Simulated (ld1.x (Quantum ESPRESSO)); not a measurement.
# A TM potential for Ce, from input to tests

Task: generate the file, and judge it by its errors in other configurations, its logarithmic derivatives, its ghosts and its cutoff.

Method: ld1.x (Quantum ESPRESSO) 7.5, PBE, scalar-relativistic.

## Step 1: The design

Typed settings, in words:

- element: cerium (Ce, Z = 58)
- type: norm-conserving Troullier–Martins (Kleinman–Bylander form)
- frozen core: [Xe]
- valence charge: 4
- reference configuration: 4f2 5d0 6s2 6p0
- partial waves: 6s (bound): rc 3.05 bohr; 6p (bound, empty): rc 3.35 bohr; 4f (bound): rc 1.40 bohr; 5d (bound, empty): rc 3.20 bohr
- local potential: the d channel
- core correction: a·sin(br)/r model core, default radius (core density twice the valence density)

The outer shells as boxes (Hund's rule for the drawing; the calculation is spin-unpolarised):

```
[Xe] core
4f [↑ ][↑ ][  ][  ][  ][  ][  ]
5d [  ][  ][  ][  ][  ]
6s [↑↓]
6p [  ][  ][  ]
```

The nodes and maxima of the atom's own shells, from an earlier all-electron run, set the scale for the radii.

All-electron outer shells of the reference configuration (PBE, scalar-relativistic, ld1.x):

```tsv
shell	level (eV)	outermost node (bohr)	outermost maximum (bohr)
5s	-37.54	0.76	1.39
5p	-20.80	0.81	1.57
6s	-3.42	1.86	3.91
5d	-2.12	0.93	2.32
6p	-1.26	2.23	5.15
4f	-0.63	–	0.72
```

## Step 2: Generation

Ce.in

```
 &input
   title='Ce', zed=58., rel=1, dft='PBE', iswitch=3,
   config='[Xe] 4f2 5d0 6s2 6p0',
   nld=4, rlderiv=3.65, eminld=-2.0, emaxld=5.0, deld=0.02
 /
 &inputp
   pseudotype=2, tm=.true., lloc=2,
   nlcc=.true.,
   file_pseudopw='Ce.UPF', file_wfcaegen='ae.wfc', file_wfcncgen='nc.wfc', file_beta='beta', file_chi='chi'
 /
4
6S  1  0   2.00   0.00  3.05  3.05  0.0
6P  2  1   0.00   0.00  3.35  3.35  0.0
4F  4  3   2.00   0.00  1.40  1.40  0.0
5D  3  2   0.00   0.00  3.20  3.20  0.0
 &test
   configts(1)='4f2 5d0 6s2 6p0'
 /
```

Started as:

```bash
$ ld1.x < Ce.in > Ce.out
```

The output, Ce.out (without the banner and most projector matrices):

```text
     Program LD1 v.7.5
     --------------------------- All-electron run ----------------------------

     Ce
     scalar relativistic calculation

     atomic number is 58.00
     dft =PBE   lsd =0 sic =0 latt =0  beta=0.20 tr2=1.0E-14
     Exchange-correlation= PBE
                           (   1   4   3   4   0   0   0)
     mesh =1255 r(mesh) = 100.94310 a.u. xmin = -7.00 dx = 0.01250
     1 Ry =  13.60569312 eV, c = 137.03599908

     n l     nl                  e(Ry)          e(Ha)          e(eV)
     1 0     1S 1( 2.00)     -2959.4536     -1479.7268    -40265.4175
     2 0     2S 1( 2.00)      -473.4487      -236.7244     -6441.5978
     2 1     2P 1( 6.00)      -423.9615      -211.9808     -5768.2904
     3 0     3S 1( 2.00)      -101.5111       -50.7555     -1381.1288
     3 1     3P 1( 6.00)       -85.7741       -42.8870     -1167.0156
     4 0     4S 1( 2.00)       -20.1476       -10.0738      -274.1219
     4 1     4P 1( 6.00)       -15.0238        -7.5119      -204.4097
     3 2     3D 1(10.00)       -63.4321       -31.7160      -863.0372
     5 0     5S 1( 2.00)        -2.7588        -1.3794       -37.5356
     5 1     5P 1( 6.00)        -1.5291        -0.7645       -20.8044
     4 2     4D 1(10.00)        -7.6571        -3.8285      -104.1795
     4 3     4F 1( 2.00)        -0.0460        -0.0230        -0.6255
     5 2     5D 1( 0.00)        -0.1555        -0.0778        -2.1160
     6 0     6S 1( 2.00)        -0.2515        -0.1258        -3.4221
     6 1     6P 1( 0.00)        -0.0926        -0.0463        -1.2599

     final scf error:  4.3E-15 reached in  32 iterations

     Etot =  -17720.943238 Ry,   -8860.471619 Ha, -241105.715550 eV

     Ekin =   18783.221187 Ry,    9391.610593 Ha,  255558.743330 eV
     Encl =  -42950.501012 Ry,  -21475.250506 Ha, -584371.336246 eV
     Eh   =    6865.358458 Ry,    3432.679229 Ha,   93407.960362 eV
     Exc  =    -419.021872 Ry,    -209.510936 Ha,   -5701.082996 eV

     normalization and overlap integrals

     s(1S/1S) =  1.000000  <r> =   0.0246  <r2> =    0.0008  r(max) =   0.0158
     s(2S/2S) =  1.000000  <r> =   0.1052  <r2> =    0.0131  r(max) =   0.0887
     s(2P/2P) =  1.000000  <r> =   0.0924  <r2> =    0.0104  r(max) =   0.0717
     s(3S/3S) =  1.000000  <r> =   0.2786  <r2> =    0.0887  r(max) =   0.2534
     s(3P/3P) =  1.000000  <r> =   0.2767  <r2> =    0.0887  r(max) =   0.2502
     s(4S/4S) =  1.000000  <r> =   0.6385  <r2> =    0.4599  r(max) =   0.5928
     s(4P/4P) =  1.000000  <r> =   0.6767  <r2> =    0.5207  r(max) =   0.6232
     s(3D/3D) =  1.000000  <r> =   0.2535  <r2> =    0.0758  r(max) =   0.2049
     s(5S/5S) =  1.000000  <r> =   1.5454  <r2> =    2.6854  r(max) =   1.3869
     s(5P/5P) =  1.000000  <r> =   1.8089  <r2> =    3.7174  r(max) =   1.5715
     s(4D/4D) =  1.000000  <r> =   0.7491  <r2> =    0.6514  r(max) =   0.6551
     s(4F/4F) =  1.000005  <r> =   1.3320  <r2> =    2.7383  r(max) =   0.7240
     s(5D/5D) =  1.000000  <r> =   3.3485  <r2> =   13.8320  r(max) =   2.3153
     s(6S/6S) =  1.000000  <r> =   4.5674  <r2> =   23.6325  r(max) =   3.9140
     s(6P/6P) =  1.000000  <r> =   6.2289  <r2> =   44.4188  r(max) =   5.1529

     ------------------------ End of All-electron run ------------------------

     --------------------- Generating NC pseudopotential ---------------------

      Generating local pot.: lloc=2, matching radius rcloc =   3.2000

      Computing core charge for nlcc:

       r > 2.86 : true rho core
       r < 2.86 : rho core = a sin(br)/r    a=   0.81  b=   0.96

      Integrated core pseudo-charge :   3.01

      Wfc   6S  rcut= 3.048  Using Troullier-Martins method

      Wfc   6P  rcut= 3.369  Using Troullier-Martins method

      Wfc   4F  rcut= 1.404  Using Troullier-Martins method

     ------------------- End of pseudopotential generation -------------------

     [... the all-electron block is printed once more ...]


     Computing logarithmic derivative in   3.65401
     Computing logarithmic derivative in   3.65401
     Computing the partial wave expansion
     R is outside the sphere for l=    0 j= 0.00
     R is outside the sphere for l=    1 j= 0.00
       no projector for channel:   2
     R is outside the sphere for l=    3 j= 0.00

     ---------------------- Testing the pseudopotential ----------------------

     Ce
     scalar relativistic calculation

     atomic number is 58.00   valence charge is  4.00
     dft =PBE   lsd =0 sic =0 latt =0  beta=0.20 tr2=1.0E-14
     mesh =1255 r(mesh) = 100.94310 xmin = -7.00 dx = 0.01250

     n l     nl             e AE (Ry)        e PS (Ry)    De AE-PS (Ry)
     4 3     4F   1( 2.00)       -0.04597       -0.04595       -0.00002
     3 2     5D   1( 0.00)       -0.15552       -0.15552        0.00000
     1 0     6S   1( 2.00)       -0.25152       -0.25152       -0.00000
     2 1     6P   1( 0.00)       -0.09260       -0.09260       -0.00000

     eps = 2.1E-15  iter = 10

     Etot =  -17720.943238 Ry,   -8860.471619 Ha, -241105.715550 eV
     Etotps =    -7.420169 Ry,      -3.710084 Ha,    -100.956540 eV

     Ekin =      35.123436 Ry,      17.561718 Ha,     477.878697 eV
     Encl =     -17.673662 Ry,      -8.836831 Ha,    -240.462418 eV
     Ehrt =       5.647942 Ry,       2.823971 Ha,      76.844168 eV
     Ecxc =      -4.229031 Ry,      -2.114516 Ha,     -57.538898 eV
     (Ecc =      -1.588384 Ry,      -0.794192 Ha,     -21.611062 eV)
     Epseu=     -26.288855 Ry,     -13.144427 Ha,    -357.678089 eV

     ---------------------- End of pseudopotential test ----------------------
```

Run time: 1.9 s. Hardware: 1 thread of Neoverse-V2, shared host. (Generation and the later configuration tests together.)

All-electron and pseudo partial waves u(r) = r·R(r), from the program's wave files:

```tsv
r (bohr)	4f AE	4f PS	6p AE	6p PS
0.168	0.1445	0.0211	-0.0630	0.0070
0.335	0.5194	0.2364	0.0165	0.0261
0.503	0.7826	0.6688	0.1063	0.0534
0.670	0.8776	0.9608	0.0677	0.0822
0.838	0.8676	0.9653	-0.0247	0.1071
1.005	0.8108	0.8479	-0.1089	0.1233
1.172	0.7388	0.7433	-0.1629	0.1300
1.340	0.6653	0.6654	-0.1846	0.1286
1.508	0.5958	0.5958	-0.1788	0.1224
1.675	0.5324	0.5324	-0.1529	0.1149
1.842	0.4753	0.4753	-0.1137	0.1090
2.010	0.4242	0.4242	-0.0665	0.1066
2.178	0.3791	0.3791	-0.0155	0.1091
2.345	0.3398	0.3398	0.0359	0.1176
2.512	0.3055	0.3055	0.0861	0.1332
2.680	0.2754	0.2754	0.1342	0.1564
2.848	0.2492	0.2492	0.1792	0.1868
3.015	0.2264	0.2264	0.2203	0.2218
3.182	0.2066	0.2066	0.2577	0.2578
3.350	0.1892	0.1892	0.2917	0.2917
3.518	0.1739	0.1739	0.3221	0.3221
3.685	0.1605	0.1605	0.3487	0.3487
3.852	0.1486	0.1486	0.3719	0.3719
4.020	0.1379	0.1379	0.3919	0.3919
4.188	0.1282	0.1282	0.4085	0.4085
4.355	0.1196	0.1196	0.4219	0.4219
```

## Step 3: Configuration tests

Ce.test.in

```
 &input
   title='Ce', zed=58., rel=1, dft='PBE', iswitch=2,
   config='[Xe] 4f2 5d0 6s2 6p0'
 /
 &test
   file_pseudo='Ce.UPF', nconf=8,
   configts(1)='4f2 5d0 6s2 6p0',
   configts(2)='4f1 5d1 6s2 6p0',
   configts(3)='4f1 5d1 6s1 6p0',
   configts(4)='4f1 5d1 6s0 6p0',
   configts(5)='4f0 5d2 6s2 6p0',
   configts(6)='4f1 5d0 6s2 6p0',
   configts(7)='4f0 5d2 6s1 6p0',
   configts(8)='4f2 5d1 6s0 6p0'
 /
```

Started as:

```bash
$ ld1.x < Ce.test.in > Ce.test.out
```

Ce.test.out, the pseudopotential blocks, each with the warnings that came before it:

```text
     ---------------------- Testing the pseudopotential ----------------------

     Ce
     scalar relativistic calculation

     atomic number is 58.00   valence charge is  4.00
     dft =PBE   lsd =0 sic =0 latt =0  beta=0.20 tr2=1.0E-14
     mesh =1255 r(mesh) = 100.94310 xmin = -7.00 dx = 0.01250

     n l     nl             e AE (Ry)        e PS (Ry)    De AE-PS (Ry)
     4 3     4F   1( 2.00)       -0.04597       -0.04595       -0.00002
     3 2     5D   1( 0.00)       -0.15552       -0.15552       -0.00000
     1 0     6S   1( 2.00)       -0.25152       -0.25152       -0.00000
     2 1     6P   1( 0.00)       -0.09260       -0.09260       -0.00000

     eps = 3.3E-16  iter =  9

     Etot =  -17720.943238 Ry,   -8860.471619 Ha, -241105.715550 eV
     Etotps =    -7.420169 Ry,      -3.710084 Ha,    -100.956538 eV

     Ekin =      35.123437 Ry,      17.561718 Ha,     477.878701 eV
     Encl =     -17.673662 Ry,      -8.836831 Ha,    -240.462418 eV
     Ehrt =       5.647942 Ry,       2.823971 Ha,      76.844168 eV
     Ecxc =      -4.229031 Ry,      -2.114516 Ha,     -57.538898 eV
     (Ecc =      -1.588384 Ry,      -0.794192 Ha,     -21.611062 eV)
     Epseu=     -26.288855 Ry,     -13.144427 Ha,    -357.678091 eV

     ---------------------- End of pseudopotential test ----------------------

     Warning: n=2, l=1 expected 0 nodes, found 2
     Warning: n=4, l=3 expected 0 nodes, found 1
     ---------------------- Testing the pseudopotential ----------------------

     Ce
     [...]
     n l     nl             e AE (Ry)        e PS (Ry)    De AE-PS (Ry)
     4 3     4F   1( 1.00)       -0.39554       -0.50723        0.11169  !
     3 2     5D   1( 1.00)       -0.22482       -0.25678        0.03195  !
     1 0     6S   1( 2.00)       -0.27522       -0.27291       -0.00231
     2 1     6P   1( 0.00)       -0.09909       -0.12535        0.02626  !

     eps = 9.0E-15  iter = 14

     Etot =  -17720.920199 Ry,   -8860.460100 Ha, -241105.402089 eV
     Etotps =    -7.358757 Ry,      -3.679378 Ha,    -100.120985 eV
     dEtot_ae =       0.023039 Ry
     dEtot_ps =       0.061412 Ry,   Delta E=      -0.038373 Ry

     [...]
     ---------------------- End of pseudopotential test ----------------------

     ---------------------- Testing the pseudopotential ----------------------

     Ce
     [...]
     n l     nl             e AE (Ry)        e PS (Ry)    De AE-PS (Ry)
     4 3     4F   1( 1.00)       -0.82941       -0.94198        0.11258  !
     3 2     5D   1( 1.00)       -0.62936       -0.66867        0.03931  !
     1 0     6S   1( 1.00)       -0.62399       -0.62351       -0.00048
     2 1     6P   1( 0.00)       -0.40113       -0.40113        0.00000

     eps = 2.8E-15  iter = 12

     Etot =  -17720.474066 Ry,   -8860.237033 Ha, -241099.332135 eV
     Etotps =    -6.914094 Ry,      -3.457047 Ha,     -94.071036 eV
     dEtot_ae =       0.469172 Ry
     dEtot_ps =       0.506075 Ry,   Delta E=      -0.036903 Ry

     [...]
     ---------------------- End of pseudopotential test ----------------------

     ---------------------- Testing the pseudopotential ----------------------

     Ce
     [...]
     n l     nl             e AE (Ry)        e PS (Ry)    De AE-PS (Ry)
     4 3     4F   1( 1.00)       -1.33614       -1.45255        0.11641  !
     3 2     5D   1( 1.00)       -1.09179       -1.14103        0.04924  !
     1 0     6S   1( 0.00)       -1.01157       -1.01426        0.00269
     2 1     6P   1( 0.00)       -0.74086       -0.74086        0.00000

     eps = 1.4E-15  iter = 10

     Etot =  -17719.659619 Ry,   -8859.829810 Ha, -241088.251027 eV
     Etotps =    -6.098216 Ry,      -3.049108 Ha,     -82.970457 eV
     dEtot_ae =       1.283619 Ry
     dEtot_ps =       1.321953 Ry,   Delta E=      -0.038334 Ry

     [...]
     ---------------------- End of pseudopotential test ----------------------

     BEWARE! Errors in PS-KS equations
     Warning: n=1, l=0 expected 0 nodes, found 1
     ---------------------- Testing the pseudopotential ----------------------

     Ce
     [...]
     n l     nl             e AE (Ry)        e PS (Ry)    De AE-PS (Ry)
     4 3     4F   1( 0.00)       -0.83887       -0.83887        0.00000
     3 2     5D   1( 2.00)       -0.29928       -1.29210        0.99282  !
     1 0     6S   1( 2.00)       -0.29300       -0.29300        0.00000
     2 1     6P   1( 0.00)       -0.10204       -0.10204        0.00000

     eps = 7.7E-16  iter = 25

     Etot =  -17720.566991 Ry,   -8860.283496 Ha, -241100.596448 eV
     Etotps =    -6.217497 Ry,      -3.108748 Ha,     -84.593356 eV
     dEtot_ae =       0.376247 Ry
     dEtot_ps =       1.202672 Ry,   Delta E=      -0.826425 Ry

     [...]
     ---------------------- End of pseudopotential test ----------------------

     BEWARE! Errors in PS-KS equations
     ---------------------- Testing the pseudopotential ----------------------

     Ce
     [...]
     n l     nl             e AE (Ry)        e PS (Ry)    De AE-PS (Ry)
     4 3     4F   1( 1.00)       -0.99643       -1.18654        0.19011  !
     3 2     5D   1( 0.00)       -0.73586       -0.79876        0.06290  !
     1 0     6S   1( 2.00)       -0.69159       -0.69680        0.00521  !
     2 1     6P   1( 0.00)       -0.45043       -0.45043        0.00000

     eps = 1.2E-15  iter = 13

     Etot =  -17720.449459 Ry,   -8860.224730 Ha, -241098.997344 eV
     Etotps =    -6.840992 Ry,      -3.420496 Ha,     -93.076432 eV
     dEtot_ae =       0.493779 Ry
     dEtot_ps =       0.579177 Ry,   Delta E=      -0.085398 Ry

     [...]
     ---------------------- End of pseudopotential test ----------------------

     BEWARE! Errors in PS-KS equations
     Warning: n=3, l=2 expected 0 nodes, found 1
     ---------------------- Testing the pseudopotential ----------------------

     Ce
     [...]
     n l     nl             e AE (Ry)        e PS (Ry)    De AE-PS (Ry)
     4 3     4F   1( 0.00)       -1.28474       -1.28474        0.00000
     3 2     5D   1( 2.00)       -0.72290       -1.29210        0.56919  !
     1 0     6S   1( 1.00)       -0.65755       -0.83628        0.17873  !
     2 1     6P   1( 0.00)       -0.41900       -0.41900        0.00000

     eps = 5.6E-15  iter = 20

     Etot =  -17720.095192 Ry,   -8860.047596 Ha, -241094.177297 eV
     Etotps =    -6.467785 Ry,      -3.233892 Ha,     -87.998693 eV
     dEtot_ae =       0.848046 Ry
     dEtot_ps =       0.952384 Ry,   Delta E=      -0.104338 Ry

     [...]
     ---------------------- End of pseudopotential test ----------------------

     ---------------------- Testing the pseudopotential ----------------------

     Ce
     [...]
     n l     nl             e AE (Ry)        e PS (Ry)    De AE-PS (Ry)
     4 3     4F   1( 2.00)       -0.33650       -0.31634       -0.02016  !
     3 2     5D   1( 1.00)       -0.45360       -0.45212       -0.00149
     1 0     6S   1( 0.00)       -0.52518       -0.52547        0.00029
     2 1     6P   1( 0.00)       -0.33358       -0.33378        0.00020

     eps = 8.8E-15  iter =  9

     Etot =  -17720.470399 Ry,   -8860.235200 Ha, -241099.282245 eV
     Etotps =    -6.945988 Ry,      -3.472994 Ha,     -94.504979 eV
     dEtot_ae =       0.472839 Ry
     dEtot_ps =       0.474181 Ry,   Delta E=      -0.001342 Ry

     [...]
     ---------------------- End of pseudopotential test ----------------------
```

3 tests gave no usable energy difference (4f0 5d2 6s2 6p0; 4f1 5d0 6s2 6p0; 4f0 5d2 6s1 6p0).

Excitation and ionisation energies from 4f2 5d0 6s2 6p0, with the error of the potential. A star marks tests that logged a warning.

| valence configuration | charge | ΔE all-electron (eV) | error AE − PS (meV) |
| --- | --- | --- | --- |
| 4f1 5d1 6s2 6p0 * | 0 | 0.313 | -522 |
| 4f1 5d1 6s1 6p0 | +1 | 6.383 | -502 |
| 4f1 5d1 6s0 6p0 | +2 | 17.465 | -522 |
| 4f2 5d1 6s0 6p0 | +1 | 6.433 | -18 |

## Step 4: Does it scatter like the atom?

Taken from the files of the generation run. The phase is arctan(r·u′/u) with u = r·R, unwrapped, with energies in Ry. A pole is an energy at which the radial function vanishes at the test radius. The pseudo phase is shifted by a multiple of π to meet the all-electron one at the reference energy. Levels narrower than the energy grid can be missing from the poles. The last column is the largest difference on the grid between −1 and +1 Ry.

```tsv
channel	radius (bohr)	reference (Ry)	poles AE	poles PS	window around the reference with phases within 0.05 rad (Ry)	largest difference near zero (rad)
s	3.65	-0.25	1.27	-1.18, 1.19, 3.93	-1.1 to 1.8	0.013
p	3.65	-0.09	-1.47, 2.14	-0.11, 3.01	-0.1 to 0.1	3.109
d	3.65	-0.16	0.27, 3.75	0.27, 3.64	below 1.6	0.002
f	3.65	-0.05	-0.01, 2.28	-0.01, 2.49	below 0.8	0.093
```

Phases (rad) along the scan:

```tsv
E (Ry)	p AE	p PS	s AE	s PS
-2.00	1.315	1.363	1.352	4.476
-1.52	-1.384	1.332	1.302	4.413
-1.04	-1.791	1.284	1.209	1.252
-0.56	-1.898	1.200	0.951	0.956
-0.08	-2.120	-2.119	-0.356	-0.353
0.40	-3.105	-2.700	-1.294	-1.293
0.88	-4.304	-3.930	-1.494	-1.500
1.36	-4.567	-4.397	-1.585	-1.604
1.84	-4.670	-4.557	-1.652	-1.710
2.32	-4.735	-4.638	-1.726	-2.017
2.80	-4.790	-4.692	-1.851	-4.275
3.28	-4.856	-4.738	-2.253	-4.604
3.76	-4.969	-4.790	-3.911	-4.691
4.24	-5.330	-4.882	-4.435	-4.745
4.72	-7.018	-5.384	-4.569	-4.795
```

## Step 5: Plane-wave convergence, by spherical Bessel functions

A separate test, outside the generator: the pseudo-atom's Hamiltonian at the reference potential is diagonalised in spherical Bessel functions j_l(qr) that vanish at 20 bohr, with q² up to the cutoff.

All-electron valence levels (Ry): 6s -0.2515, 6p -0.0926, 4f -0.0460, 5d -0.1555. The lowest levels of each channel (Ry) by cutoff; the last column sums, over occupied levels, occupation times the distance from the level at 400 Ry. A positive value at high cutoff is not a bound level.

```tsv
cutoff (Ry)	s #1	s #2	p #1	p #2	f #1	d #1	Σ f·Δε (mRy)
8	-1.1684	-0.2505	-0.0935	0.0446	0.0862	-0.1446	266.3
21	-1.1937	-0.2514	-0.1184	-0.0923	0.0862	-0.1555	264.6
45	-1.1939	-0.2515	-0.1197	-0.0925	0.0862	-0.1555	264.3
80	-1.1939	-0.2515	-0.1197	-0.0925	0.0860	-0.1555	263.9
140	-1.1939	-0.2515	-0.1197	-0.0925	-0.0309	-0.1555	30.2
160	-1.1939	-0.2515	-0.1197	-0.0925	-0.0438	-0.1555	4.3
200	-1.1939	-0.2515	-0.1197	-0.0925	-0.0457	-0.1555	0.4
260	-1.1939	-0.2515	-0.1197	-0.0925	-0.0458	-0.1555	0.2
400	-1.1939	-0.2515	-0.1197	-0.0925	-0.0459	-0.1555	0.0
```

The sum stays within 10 mRy from 160 Ry and within 1 mRy from 200 Ry. The sum leaves out empty levels, which can need more. Ghost test: ghost states, bound below the all-electron valence or empty levels of the same l: s at -16.2 eV, p at -1.63 eV.

## Step 6: What came out

| quantity | value |
| --- | --- |
| cutoffs for 10 and 1 mRy, occupied levels | 160 Ry and 200 Ry |
| bound ghosts | s at -16.24 eV, p at -1.63 eV |
| largest test error (AE − PS) | -522 meV, for 4f1 5d1 6s2 6p0 (one of 4 tests with a warning) (3 tests unsolved) |
| largest phase difference near zero energy, channels read | 3.109 rad |

It has a bound ghost (s, p), a state that the atom doesn't have, and that rules the file out. By total energies transferability is poor: the largest error is 522 meV on 0.3 eV, for 4f1 5d1 6s2 6p0. Of the tests 3 gave no usable energy difference, which is a warning in itself. It counts as very hard, with 160 Ry needed at the looser tolerance. The slowest occupied level is 4f: taken alone it needs 180 Ry to come within 1 mRy, against 8 Ry for 6s. Of the channels read, p scatters worst near zero energy, by up to 3.11 rad. A step near π is an extra or missing state, not a misfit of shape. The pseudo curves have poles with no partner nearby in the atom's: s at -1.18 Ry, p at -0.11 Ry.
